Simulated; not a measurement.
# CHClFNSi (SMILES FC1=N[SiH]1Cl) at revPBE/6-31G(d) (spherical functions)

What is the vertical singlet–triplet gap of CHClFNSi at revPBE/6-31G* (spherical functions)? 

Program for the calculation: unnamed code.

153 further runs of the same task are left out: 153 set aside as unsound or not needed. Runs told in other sessions of the task aren't counted.

## (1) The structure to begin with

CHClFNSi has 6 atoms, charge 0, and is taken as a singlet. As SMILES, `FC1=N[SiH]1Cl`. The shape is that of a PBE0-D4/def2-TZVP optimisation.

Bond lengths: F1–C2 1.310 Å, C2–N3 1.270 Å, C2–Si4 1.756 Å, N3–Si4 1.774 Å, Si4–Cl5 2.023 Å, Si4–H6 1.469 Å. Angles: F1–C2–N3 128.1°, F1–C2–Si4 162.2°, N3–C2–Si4 69.7°, C2–N3–Si4 68.1°, C2–Si4–N3 42.2°, C2–Si4–Cl5 123.2°, N3–Si4–Cl5 119.8°, C2–Si4–H6 125.2°, N3–Si4–H6 120.9°, Cl5–Si4–H6 109.4°.

## (2) A single-point energy at revPBE/6-31G(d) (spherical functions)

The input, molecule.yaml:

```yaml
crystal:
  periodic: [false, false, false]
  atoms:
    - {symbol: F, position_ang: [0.158300, -2.281300, -0.638700]}
    - {symbol: C, position_ang: [0.216600, -1.043700, -0.212100]}
    - {symbol: N, position_ang: [1.240300, -0.391700, 0.161000]}
    - {symbol: Si, position_ang: [-0.233900, 0.593200, 0.234800]}
    - {symbol: Cl, position_ang: [-0.525700, 2.070200, -1.116500]}
    - {symbol: H, position_ang: [-0.813600, 0.989400, 1.525400]}
basis:
  gaussian:
    orbitals: 6-31G_st_-spherical.json
hamiltonian:
  xc: {name: revPBE}
accuracy: high
output: {orbitals: {seedname: orbitals}}
```

The basis set 6-31G* is read from a file made from the Basis Set Exchange's data (not shown).

The run is started by

```
$ dft run molecule.yaml --threads 1 --pin off --max-ram 3480MiB --events-out events.jsonl --progress --plain --runs-dir runs
```

Output:

```text
Warning: RAYON_NUM_THREADS=1 ignored (pool sized by the plan → 1); use --threads N
Functional definition: revPBE
  name "revPBE"
  parameter kappa = 1.245
  parameter beta = 0.06672455060314922
  exchange = pbe_x(kappa = kappa, mu = beta*pi^2/3)
  correlation = pbe_c(beta = beta)
1730 factors; integrals over basis functions are off by at most 8.7e-9 eV
mean field evaluation 1: about -25646.3334 eV, gradient 5.5e1 eV
mean field evaluation 2: about -25580.7400 eV, gradient 1.4e2 eV
mean field evaluation 4: about -25653.0173 eV, gradient 9.6e0 eV
mean field evaluation 8: about -25653.2213 eV, gradient 3.5e-1 eV
mean field evaluation 16: about -25653.2216 eV, gradient 3.2e-5 eV
mean field -25653.22155629 eV, -942.7385038157 hartree, gradient 6.7e-8 eV, S^2 0.000000; 0 other end points of the search recorded, 0 dependent functions left out
reference -25653.22155989 eV, -942.7385039477 hartree; 27, 27 occupied and 53, 53 virtual orbitals, 1730 factors
Total energy: -25653.22155989 eV, -942.7385039477 hartree
```

It took 6 s on 1 thread of Arm Neoverse V1, shared host; peak memory 0.19 GiB.

## (3) The triplet

The input, in.yaml:

```yaml
basis:
  gaussian:
    orbitals: 6-31G_st_-spherical.json
crystal:
  periodic: [false, false, false]
  atoms:
    - {symbol: F, position_ang: [0.158300, -2.281300, -0.638700]}
    - {symbol: C, position_ang: [0.216600, -1.043700, -0.212100]}
    - {symbol: "N", position_ang: [1.240300, -0.391700, 0.161000]}
    - {symbol: Si, position_ang: [-0.233900, 0.593200, 0.234800]}
    - {symbol: Cl, position_ang: [-0.525700, 2.070200, -1.116500]}
    - {symbol: H, position_ang: [-0.813600, 0.989400, 1.525400]}
output: {orbitals: {seedname: orbitals}}
hamiltonian:
  xc: {name: revPBE}
magnetization:
  spin_polarized: true
  initial_magnetization: 2
accuracy: high
```

The basis set 6-31G* is read from a file made from the Basis Set Exchange's data (not shown).

The run is started by

```
$ dft run in.yaml --threads 1 --pin off --max-ram 3480MiB --events-out events.jsonl --progress --plain --runs-dir runs
```

Output, cut to the lines that bear on the results:

```text
Warning: RAYON_NUM_THREADS=1 ignored (pool sized by the plan → 1); use --threads N
[... 6 set-up lines as earlier in the session ...]
1730 factors; integrals over basis functions are off by at most 8.7e-9 eV
mean field evaluation 1: about -25636.5591 eV, gradient 4.8e1 eV
mean field evaluation 2: about -25506.4288 eV, gradient 1.3e2 eV
mean field evaluation 4: about -25645.1193 eV, gradient 2.4e1 eV
mean field evaluation 8: about -25649.0068 eV, gradient 1.1e0 eV
mean field evaluation 16: about -25649.0060 eV, gradient 3.2e-2 eV
mean field evaluation 32: about -25649.0060 eV, gradient 5.2e-8 eV
mean field evaluation 64: about -25648.8994 eV, gradient 4.1e0 eV
mean field -25649.00603845 eV, -942.5835863922 hartree, gradient 5.2e-8 eV, S^2 2.005766; 6 other end points of the search recorded, 0 dependent functions left out
reference -25649.00604229 eV, -942.5835865334 hartree; 28, 26 occupied and 52, 54 virtual orbitals, 1730 factors
Total energy: -25649.00604229 eV, -942.5835865334 hartree
```

Run time: 19 s. Hardware: 1 thread of Arm Neoverse V1, shared host; peak memory 0.25 GiB.

## (4) Results

Level: revPBE/6-31G* (spherical functions).

| quantity | value |
| --- | --- |
| singlet: total energy | -942.73850 Eh |
| singlet: HOMO energy | -6.14 eV |
| singlet: LUMO energy | -1.45 eV |
| singlet: HOMO–LUMO gap | 4.69 eV |
| triplet: total energy | -942.58359 Eh |
| triplet: HOMO energy (highest over α and β) | -1.91 eV |
| triplet: ⟨S²⟩ | 2.006 |
| vertical energy of the triplet above the singlet | 4.216 eV |

In words: At this shape the triplet lies 4.22 eV (97 kcal/mol) above the singlet.
